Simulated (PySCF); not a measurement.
# C4CoO4−: NMR shifts at several levels of theory, part 2 of 3

PySCF 2.14.0. Atoms count from 0.

**4. Nuclear shieldings: PBE/pcSseg-2**

Job settings and geometry (Å):

```
{"job": {"kind": "nmr", "xc": "PBE", "basis": "pcSseg-2", "pop": false}, "charge": -1, "multiplicity": 1}
C      1.733754     0.146901    -0.025480
O      2.890477     0.245895    -0.046523
C     -0.655592     1.003920     1.268024
O     -1.090237     1.673617     2.111234
C     -0.643868     0.511403    -1.536095
O     -1.068051     0.855497    -2.560780
C     -0.437908    -1.664109     0.295774
O     -0.725875    -2.771783     0.492160
Co    -0.002709    -0.001330     0.001687
```

Level: GIAO PBE/pcSseg-2 NMR shielding, non-relativistic, gas phase.

What it wrote:

```text
coarse grid: 49000 points
cycle   1  E = -1817.3797976939  dE =  1.851e+01  |g| = 8.808e+00  |ddm| = 3.688e+00
cycle   2  E = -1594.8490906182  dE =  2.225e+02  |g| = 4.687e+01  |ddm| = 3.801e+01
cycle   3  E = -1720.7158510991  dE = -1.259e+02  |g| = 3.015e+01  |ddm| = 3.463e+01
cycle   4  E = -1773.9238045211  dE = -5.321e+01  |g| = 2.341e+01  |ddm| = 1.028e+01
cycle   5  E = -1786.8755478649  dE = -1.295e+01  |g| = 2.033e+01  |ddm| = 2.334e+00
cycle   6  E = -1818.1347880520  dE = -3.126e+01  |g| = 1.371e+01  |ddm| = 6.691e+00
cycle   7  E = -1810.7779298555  dE =  7.357e+00  |g| = 1.363e+01  |ddm| = 3.375e+00
cycle   8  E = -1827.0770608780  dE = -1.630e+01  |g| = 9.012e+00  |ddm| = 3.779e+00
cycle   9  E = -1832.4911395964  dE = -5.414e+00  |g| = 5.498e+00  |ddm| = 2.408e+00
cycle  10  E = -1814.3079905057  dE =  1.818e+01  |g| = 8.975e+00  |ddm| = 5.032e+00
cycle  11  E = -1831.9113178924  dE = -1.760e+01  |g| = 5.975e+00  |ddm| = 5.141e+00
cycle  12  E = -1832.9415545527  dE = -1.030e+00  |g| = 5.194e+00  |ddm| = 5.990e-01
cycle  13  E = -1833.0478681725  dE = -1.063e-01  |g| = 5.060e+00  |ddm| = 7.220e-01
cycle  14  E = -1833.2545723303  dE = -2.067e-01  |g| = 4.785e+00  |ddm| = 1.037e+00
cycle  15  E = -1832.6071829615  dE =  6.474e-01  |g| = 5.347e+00  |ddm| = 1.067e+00
cycle  16  E = -1831.3191366711  dE =  1.288e+00  |g| = 6.038e+00  |ddm| = 5.659e-01
cycle  17  E = -1832.0352224978  dE = -7.161e-01  |g| = 5.683e+00  |ddm| = 6.694e-01
cycle  18  E = -1831.5563871922  dE =  4.788e-01  |g| = 6.106e+00  |ddm| = 4.273e-01
cycle  19  E = -1820.7752532966  dE =  1.078e+01  |g| = 8.181e+00  |ddm| = 3.980e+00
cycle  20  E = -1831.6407695195  dE = -1.087e+01  |g| = 6.185e+00  |ddm| = 3.976e+00
cycle  21  E = -1832.4189964047  dE = -7.782e-01  |g| = 5.696e+00  |ddm| = 4.804e-01
cycle  22  E = -1831.4218445460  dE =  9.972e-01  |g| = 6.221e+00  |ddm| = 8.980e-01
cycle  23  E = -1831.5886614928  dE = -1.668e-01  |g| = 6.191e+00  |ddm| = 9.844e-01
cycle  24  E = -1830.9993820052  dE =  5.893e-01  |g| = 6.501e+00  |ddm| = 7.384e-01
cycle  25  E = -1829.4022873935  dE =  1.597e+00  |g| = 7.077e+00  |ddm| = 9.353e-01
cycle  26  E = -1830.4713589961  dE = -1.069e+00  |g| = 6.379e+00  |ddm| = 1.144e+00
cycle  27  E = -1827.2708311468  dE =  3.201e+00  |g| = 7.715e+00  |ddm| = 1.796e+00
cycle  28  E = -1815.3764223070  dE =  1.189e+01  |g| = 8.832e+00  |ddm| = 4.715e+00
cycle  29  E = -1817.5337898801  dE = -2.157e+00  |g| = 9.158e+00  |ddm| = 5.022e+00
cycle  30  E = -1827.1028548597  dE = -9.569e+00  |g| = 7.855e+00  |ddm| = 2.599e+00
final grid: 102960 points
cycle  31  E = -1706.8981210279  dE =  1.202e+02  |g| = 1.554e+01  |ddm| = 1.403e+02
cycle  32  E = -1258.3337998935  dE =  4.486e+02  |g| = 7.212e+01  |ddm| = 1.434e+02
cycle  33  E = -1336.5092203455  dE = -7.818e+01  |g| = 6.435e+01  |ddm| = 1.371e+01
cycle  34  E = -1344.8259100544  dE = -8.317e+00  |g| = 6.367e+01  |ddm| = 2.396e+00
cycle  35  E = -1347.7535869308  dE = -2.928e+00  |g| = 6.340e+01  |ddm| = 2.232e+00
cycle  36  E = -1349.8788192202  dE = -2.125e+00  |g| = 6.317e+01  |ddm| = 3.687e-01
cycle  37  E = -1351.1792733096  dE = -1.300e+00  |g| = 6.305e+01  |ddm| = 3.613e-01
cycle  38  E = -1363.7690339454  dE = -1.259e+01  |g| = 6.195e+01  |ddm| = 2.006e+00
cycle  39  E = -1390.3972881928  dE = -2.663e+01  |g| = 5.962e+01  |ddm| = 3.847e+00
cycle  40  E = -1187.5890002656  dE =  2.028e+02  |g| = 3.029e+01  |ddm| = 3.792e+01
cycle  41  E = -1298.1777409558  dE = -1.106e+02  |g| = 7.479e+01  |ddm| = 4.049e+01
cycle  42  E = -1216.2944448437  dE =  8.188e+01  |g| = 8.054e+01  |ddm| = 9.421e+00
cycle  43  E = -1223.0579040318  dE = -6.763e+00  |g| = 8.001e+01  |ddm| = 8.786e-01
cycle  44  E = -1199.2918550988  dE =  2.377e+01  |g| = 8.175e+01  |ddm| = 3.199e+00
cycle  45  E = -1204.8857677188  dE = -5.594e+00  |g| = 8.131e+01  |ddm| = 8.517e-01
cycle  46  E = -1203.7469115083  dE =  1.139e+00  |g| = 8.141e+01  |ddm| = 2.629e-01
cycle  47  E = -1200.5111277703  dE =  3.236e+00  |g| = 8.171e+01  |ddm| = 4.446e-01
cycle  48  E = -1103.0392390956  dE =  9.747e+01  |g| = 8.698e+01  |ddm| = 1.184e+01
cycle  49  E = -1037.5583983419  dE =  6.548e+01  |g| = 2.804e+01  |ddm| = 4.807e+01
cycle  50  E = -1005.1133083066  dE =  3.245e+01  |g| = 9.066e+01  |ddm| = 5.165e+01
cycle  51  E = -1033.2394546324  dE = -2.813e+01  |g| = 9.030e+01  |ddm| = 3.725e+00
cycle  52  E = -1042.8298516374  dE = -9.590e+00  |g| = 9.027e+01  |ddm| = 2.073e+00
cycle  53  E = -1041.6774547343  dE =  1.152e+00  |g| = 9.032e+01  |ddm| = 1.282e+00
cycle  54  E = -1042.1984931063  dE = -5.210e-01  |g| = 9.037e+01  |ddm| = 5.310e-01
cycle  55  E = -1028.2664299962  dE =  1.393e+01  |g| = 9.070e+01  |ddm| = 2.604e+00
cycle  56  E = -991.2217990178  dE =  3.704e+01  |g| = 9.136e+01  |ddm| = 5.404e+00
cycle  57  E = -958.7793211553  dE =  3.244e+01  |g| = 9.129e+01  |ddm| = 4.693e+00
cycle  58  E = -1038.4799312389  dE = -7.970e+01  |g| = 2.810e+01  |ddm| = 5.375e+01
cycle  59  E = -975.8735425232  dE =  6.261e+01  |g| = 9.148e+01  |ddm| = 5.350e+01
cycle  60  E = -972.8924408746  dE =  2.981e+00  |g| = 9.144e+01  |ddm| = 4.465e-01
cycle  61  E = -982.7984417497  dE = -9.906e+00  |g| = 9.143e+01  |ddm| = 1.584e+00
cycle  62  E = -981.9329151002  dE =  8.655e-01  |g| = 9.141e+01  |ddm| = 4.877e-01
cycle  63  E = -974.0053968598  dE =  7.928e+00  |g| = 9.142e+01  |ddm| = 1.384e+00
cycle  64  E = -957.1640244085  dE =  1.684e+01  |g| = 9.144e+01  |ddm| = 2.677e+00
cycle  65  E = -956.3566690458  dE =  8.074e-01  |g| = 9.143e+01  |ddm| = 2.342e-01
cycle  66  E = -959.3311574276  dE = -2.974e+00  |g| = 9.143e+01  |ddm| = 5.415e-01
cycle  67  E = -1038.2239422568  dE = -7.889e+01  |g| = 2.816e+01  |ddm| = 5.372e+01
cycle  68  E = -957.7501834756  dE =  8.047e+01  |g| = 9.134e+01  |ddm| = 5.374e+01
cycle  69  E = -953.5903109588  dE =  4.160e+00  |g| = 9.139e+01  |ddm| = 1.031e+00
cycle  70  E = -958.0549593585  dE = -4.465e+00  |g| = 9.142e+01  |ddm| = 7.563e-01
cycle  71  E = -954.2246451354  dE =  3.830e+00  |g| = 9.141e+01  |ddm| = 7.564e-01
cycle  72  E = -955.2444792547  dE = -1.020e+00  |g| = 9.142e+01  |ddm| = 2.867e-01
cycle  73  E = -954.0835247959  dE =  1.161e+00  |g| = 9.141e+01  |ddm| = 1.745e-01
cycle  74  E = -954.3838339828  dE = -3.003e-01  |g| = 9.141e+01  |ddm| = 7.322e-02
cycle  75  E = -954.4371161598  dE = -5.328e-02  |g| = 9.141e+01  |ddm| = 4.970e-02
cycle  76  E = -1044.2612894352  dE = -8.982e+01  |g| = 2.786e+01  |ddm| = 5.605e+01
cycle  77  E = -950.6126483103  dE =  9.365e+01  |g| = 9.144e+01  |ddm| = 5.626e+01
cycle  78  E = -949.9830512172  dE =  6.296e-01  |g| = 9.144e+01  |ddm| = 1.696e-01
cycle  79  E = -949.8048093761  dE =  1.782e-01  |g| = 9.143e+01  |ddm| = 6.737e-02
cycle  80  E = -951.0704459757  dE = -1.266e+00  |g| = 9.144e+01  |ddm| = 2.579e-01
cycle  81  E = -956.4674177148  dE = -5.397e+00  |g| = 9.150e+01  |ddm| = 9.326e-01
cycle  82  E = -954.5356496806  dE =  1.932e+00  |g| = 9.148e+01  |ddm| = 4.747e-01
cycle  83  E = -956.3137708397  dE = -1.778e+00  |g| = 9.150e+01  |ddm| = 3.800e-01
cycle  84  E = -950.4070094426  dE =  5.907e+00  |g| = 9.144e+01  |ddm| = 8.629e-01
cycle  85  E = -1044.1913502551  dE = -9.378e+01  |g| = 2.786e+01  |ddm| = 5.626e+01
cycle  86  E = -949.8339655408  dE =  9.436e+01  |g| = 9.144e+01  |ddm| = 5.628e+01
cycle  87  E = -949.7984293051  dE =  3.554e-02  |g| = 9.144e+01  |ddm| = 4.496e-02
cycle  88  E = -949.7818425670  dE =  1.659e-02  |g| = 9.144e+01  |ddm| = 1.260e-02
cycle  89  E = -949.7947765611  dE = -1.293e-02  |g| = 9.144e+01  |ddm| = 2.873e-02
cycle  90  E = -949.8180519723  dE = -2.328e-02  |g| = 9.144e+01  |ddm| = 2.290e-02
cycle  91  E = -949.8214637610  dE = -3.412e-03  |g| = 9.144e+01  |ddm| = 2.122e-02
cycle  92  E = -949.1674448616  dE =  6.540e-01  |g| = 9.143e+01  |ddm| = 9.175e-02
cycle  93  E = -950.4014613582  dE = -1.234e+00  |g| = 9.145e+01  |ddm| = 1.738e-01
cycle  94  E = -1044.2376983362  dE = -9.384e+01  |g| = 2.788e+01  |ddm| = 5.602e+01
cycle  95  E = -951.0293343433  dE =  9.321e+01  |g| = 9.145e+01  |ddm| = 5.601e+01
cycle  96  E = -953.7560671141  dE = -2.727e+00  |g| = 9.148e+01  |ddm| = 4.865e-01
cycle  97  E = -950.4955628417  dE =  3.261e+00  |g| = 9.145e+01  |ddm| = 5.810e-01
cycle  98  E = -950.3016827647  dE =  1.939e-01  |g| = 9.144e+01  |ddm| = 1.708e-01
cycle  99  E = -950.2881332081  dE =  1.355e-02  |g| = 9.144e+01  |ddm| = 6.346e-02
cycle 100  E = -950.8054780056  dE = -5.173e-01  |g| = 9.145e+01  |ddm| = 2.568e-01
cycle 101  E = -949.8653842453  dE =  9.401e-01  |g| = 9.143e+01  |ddm| = 3.060e-01
cycle 102  E = -950.2257829803  dE = -3.604e-01  |g| = 9.144e+01  |ddm| = 2.241e-01
cycle 103  E = -1044.1786970309  dE = -9.395e+01  |g| = 2.788e+01  |ddm| = 5.598e+01
cycle 104  E = -950.2952266397  dE =  9.388e+01  |g| = 9.144e+01  |ddm| = 5.598e+01
cycle 105  E = -949.5226747855  dE =  7.726e-01  |g| = 9.143e+01  |ddm| = 1.295e-01
cycle 106  E = -950.4605361509  dE = -9.379e-01  |g| = 9.144e+01  |ddm| = 1.937e-01
cycle 107  E = -950.4431291671  dE =  1.741e-02  |g| = 9.144e+01  |ddm| = 1.240e-01
cycle 108  E = -950.5675783454  dE = -1.244e-01  |g| = 9.144e+01  |ddm| = 6.858e-02
cycle 109  E = -950.2070700121  dE =  3.605e-01  |g| = 9.144e+01  |ddm| = 2.153e-01
cycle 110  E = -952.9237022971  dE = -2.717e+00  |g| = 9.147e+01  |ddm| = 4.418e-01
not converged; restarting with damping 0.5 and level shift 0.3
cycle 111  E = -1044.2192347141  dE = -9.130e+01  |g| = 2.785e+01  |ddm| = 5.598e+01
cycle 112  E = -1705.9680849821  dE = -6.617e+02  |g| = 1.514e+01  |ddm| = 3.454e+01
cycle 113  E = -1730.3461091091  dE = -2.438e+01  |g| = 2.806e+01  |ddm| = 2.453e+01
cycle 114  E = -1693.1403608280  dE =  3.721e+01  |g| = 1.779e+01  |ddm| = 4.230e+01
cycle 115  E = -1696.8083549970  dE = -3.668e+00  |g| = 2.906e+01  |ddm| = 4.343e+01
cycle 116  E = -1689.1039467762  dE =  7.704e+00  |g| = 1.886e+01  |ddm| = 4.128e+01
cycle 117  E = -1696.5659832006  dE = -7.462e+00  |g| = 2.884e+01  |ddm| = 4.154e+01
cycle 118  E = -1519.8282996417  dE =  1.767e+02  |g| = 2.839e+01  |ddm| = 2.906e+01
cycle 119  E = -1212.7378917730  dE =  3.071e+02  |g| = 7.286e+01  |ddm| = 3.464e+01
cycle 120  E = -1524.0645497920  dE = -3.113e+02  |g| = 4.496e+01  |ddm| = 1.881e+01
cycle 121  E = -1638.7811218881  dE = -1.147e+02  |g| = 3.353e+01  |ddm| = 1.648e+01
cycle 122  E = -1726.6268806762  dE = -8.785e+01  |g| = 2.221e+01  |ddm| = 1.325e+01
cycle 123  E = -1820.5047232168  dE = -9.388e+01  |g| = 7.299e+00  |ddm| = 1.871e+01
cycle 124  E = -1791.6848686946  dE =  2.882e+01  |g| = 1.246e+01  |ddm| = 2.992e+01
cycle 125  E = -1829.8221943895  dE = -3.814e+01  |g| = 5.982e+00  |ddm| = 2.816e+01
cycle 126  E = -1832.5079893753  dE = -2.686e+00  |g| = 5.743e+00  |ddm| = 5.018e+00
cycle 127  E = -1833.2135508655  dE = -7.056e-01  |g| = 4.811e+00  |ddm| = 1.310e+00
cycle 128  E = -1834.0493555423  dE = -8.358e-01  |g| = 3.945e+00  |ddm| = 6.022e-01
cycle 129  E = -1834.5249829266  dE = -4.756e-01  |g| = 3.583e+00  |ddm| = 8.934e-01
cycle 130  E = -1834.9675066377  dE = -4.425e-01  |g| = 2.921e+00  |ddm| = 5.177e-01
cycle 131  E = -1835.7271017769  dE = -7.596e-01  |g| = 1.001e+00  |ddm| = 5.756e-01
cycle 132  E = -1835.8321866294  dE = -1.051e-01  |g| = 2.207e-01  |ddm| = 3.295e-01
cycle 133  E = -1835.8394810707  dE = -7.294e-03  |g| = 1.424e-01  |ddm| = 1.639e-01
cycle 134  E = -1835.8403437308  dE = -8.627e-04  |g| = 1.389e-01  |ddm| = 7.813e-02
cycle 135  E = -1835.8411737279  dE = -8.300e-04  |g| = 1.030e-01  |ddm| = 4.008e-02
cycle 136  E = -1835.8420983023  dE = -9.246e-04  |g| = 4.164e-02  |ddm| = 2.660e-02
cycle 137  E = -1835.8422660931  dE = -1.678e-04  |g| = 1.343e-02  |ddm| = 1.226e-02
cycle 138  E = -1835.8422863109  dE = -2.022e-05  |g| = 6.090e-03  |ddm| = 6.109e-03
cycle 139  E = -1835.8422900311  dE = -3.720e-06  |g| = 3.069e-03  |ddm| = 3.376e-03
cycle 140  E = -1835.8422908491  dE = -8.180e-07  |g| = 1.763e-03  |ddm| = 1.909e-03
cycle 141  E = -1835.8422911053  dE = -2.562e-07  |g| = 1.094e-03  |ddm| = 1.103e-03
cycle 142  E = -1835.8422912146  dE = -1.093e-07  |g| = 5.271e-04  |ddm| = 6.653e-04
cycle 143  E = -1835.8422912407  dE = -2.612e-08  |g| = 3.125e-04  |ddm| = 3.991e-04
cycle 144  E = -1835.8422912498  dE = -9.136e-09  |g| = 1.775e-04  |ddm| = 2.425e-04
cycle 145  E = -1835.8422912526  dE = -2.748e-09  |g| = 1.153e-04  |ddm| = 1.485e-04
cycle 146  E = -1835.8422912536  dE = -1.028e-09  |g| = 7.997e-05  |ddm| = 9.045e-05
cycle 147  E = -1835.8422912541  dE = -4.375e-10  |g| = 5.442e-05  |ddm| = 5.420e-05
cycle 148  E = -1835.8422912543  dE = -2.055e-10  |g| = 3.513e-05  |ddm| = 3.315e-05
cycle 149  E = -1835.8422912543  dE = -7.913e-11  |g| = 2.189e-05  |ddm| = 2.033e-05
cycle 150  E = -1835.8422912463  dE =  8.068e-09  |g| = 2.914e-04  |ddm| = 8.037e-05
cycle 151  E = -1835.8422898607  dE =  1.386e-06  |g| = 3.828e-03  |ddm| = 9.370e-04
cycle 152  E = -1835.8422912540  dE = -1.393e-06  |g| = 3.755e-05  |ddm| = 8.700e-04
cycle 153  E = -1835.8422912544  dE = -3.620e-10  |g| = 4.473e-06  |ddm| = 2.688e-05
converged SCF energy = -1835.8422912544

GIAO shielding tensors (ppm)
atom      isotropic    diamagn.    paramagn.     s11        s22        s33       span
  0 C      -48.326     256.682    -305.009   -189.819   -189.743    234.583    424.403
  1 O      -61.426     401.138    -462.564   -247.232   -247.114    310.067    557.299
  2 C      -48.330     256.676    -305.007   -189.884   -189.707    234.599    424.482
  3 O      -61.608     401.132    -462.741   -247.472   -247.454    310.101    557.573
  4 C      -48.323     256.678    -305.001   -189.810   -189.754    234.595    424.404
  5 O      -61.490     401.135    -462.625   -247.351   -247.205    310.086    557.437
  6 C      -48.328     256.674    -305.002   -189.862   -189.722    234.601    424.463
  7 O      -61.638     401.131    -462.770   -247.537   -247.475    310.097    557.634
  8 Co   -1773.241    2165.868   -3939.109  -1777.984  -1771.726  -1770.012      7.973
```

Run time: 3.2 min. Hardware: 8 threads of Arm Neoverse V1, shared host.

This run: δ C2 227.7, C6 227.7, C0 227.7, C4 227.7 ppm.

**5. NMR shieldings: wB97X-D/pcSseg-2**

Same as in step 4 but for these lines:

```diff
@@ -1,2 +1,2 @@
-{"job": {"kind": "nmr", "xc": "PBE", "basis": "pcSseg-2", "pop": false}, "charge": -1, "multiplicity": 1}
+{"job": {"kind": "nmr", "xc": "wB97X-D", "basis": "pcSseg-2", "pop": false}, "charge": -1, "multiplicity": 1}
 C      1.733754     0.146901    -0.025480
```

With the program's defaults for keys left out, this is: GIAO wB97X-D/pcSseg-2 NMR shielding, non-relativistic, gas phase.

What it wrote:

```text
coarse grid: 49000 points
cycle   1  E = -1820.7348226489  dE =  1.540e+01  |g| = 8.983e+00  |ddm| = 3.449e+00
cycle   2  E = -1691.9446735794  dE =  1.288e+02  |g| = 3.446e+01  |ddm| = 1.929e+01
cycle   3  E = -1789.4437907471  dE = -9.750e+01  |g| = 2.104e+01  |ddm| = 1.296e+01
cycle   4  E = -1812.3889017655  dE = -2.295e+01  |g| = 1.492e+01  |ddm| = 4.168e+00
cycle   5  E = -1827.3682472260  dE = -1.498e+01  |g| = 9.133e+00  |ddm| = 3.272e+00
cycle   6  E = -1830.2459176373  dE = -2.878e+00  |g| = 6.501e+00  |ddm| = 1.844e+00
cycle   7  E = -1834.5322649014  dE = -4.286e+00  |g| = 4.236e+00  |ddm| = 1.506e+00
cycle   8  E = -1835.5470319373  dE = -1.015e+00  |g| = 2.928e+00  |ddm| = 5.425e-01
cycle   9  E = -1835.2988646411  dE =  2.482e-01  |g| = 3.235e+00  |ddm| = 3.673e-01
cycle  10  E = -1836.3019029859  dE = -1.003e+00  |g| = 5.122e-01  |ddm| = 7.876e-01
cycle  11  E = -1836.3219924784  dE = -2.009e-02  |g| = 9.193e-02  |ddm| = 1.665e-01
cycle  12  E = -1836.3227787529  dE = -7.863e-04  |g| = 2.341e-02  |ddm| = 3.193e-02
cycle  13  E = -1836.3228682830  dE = -8.953e-05  |g| = 5.510e-03  |ddm| = 1.201e-02
cycle  14  E = -1836.3228725434  dE = -4.260e-06  |g| = 4.203e-03  |ddm| = 4.678e-03
cycle  15  E = -1836.3228747857  dE = -2.242e-06  |g| = 7.251e-04  |ddm| = 1.924e-03
final grid: 102960 points
cycle  16  E = -1836.3228717218  dE = -2.341e-06  |g| = 2.155e-03  |ddm| = 4.914e-03
cycle  17  E = -1836.3228573764  dE =  1.435e-05  |g| = 1.283e-02  |ddm| = 3.154e-03
cycle  18  E = -1836.3228721845  dE = -1.481e-05  |g| = 6.610e-04  |ddm| = 2.457e-03
cycle  19  E = -1836.3228722382  dE = -5.365e-08  |g| = 1.342e-04  |ddm| = 2.843e-04
cycle  20  E = -1836.3228722417  dE = -3.520e-09  |g| = 8.078e-05  |ddm| = 9.943e-05
cycle  21  E = -1836.3228722430  dE = -1.271e-09  |g| = 2.441e-05  |ddm| = 5.255e-05
cycle  22  E = -1836.3228722433  dE = -2.819e-10  |g| = 1.542e-05  |ddm| = 2.975e-05
converged SCF energy = -1836.3228722433

GIAO shielding tensors (ppm)
atom      isotropic    diamagn.    paramagn.     s11        s22        s33       span
  0 C      -62.131     257.487    -319.619   -210.576   -210.483    234.666    445.241
  1 O      -74.743     399.728    -474.471   -262.523   -262.315    300.611    563.134
  2 C      -62.175     257.477    -319.651   -210.700   -210.477    234.653    445.354
  3 O      -75.005     399.728    -474.734   -262.823   -262.761    300.568    563.391
  4 C      -62.143     257.491    -319.635   -210.579   -210.510    234.659    445.237
  5 O      -74.829     399.722    -474.551   -262.656   -262.416    300.586    563.242
  6 C      -62.178     257.479    -319.657   -210.681   -210.504    234.653    445.334
  7 O      -75.032     399.724    -474.757   -262.891   -262.764    300.557    563.448
  8 Co   -2416.040    2164.735   -4580.775  -2422.391  -2414.284  -2411.445     10.946
```

Wall time 80 s (8 threads of Arm Neoverse V1, shared host).

In short: δ C6 246.6, C2 246.6, C4 246.6, C0 246.5 ppm.

(Part 2 of 3 ends here.)
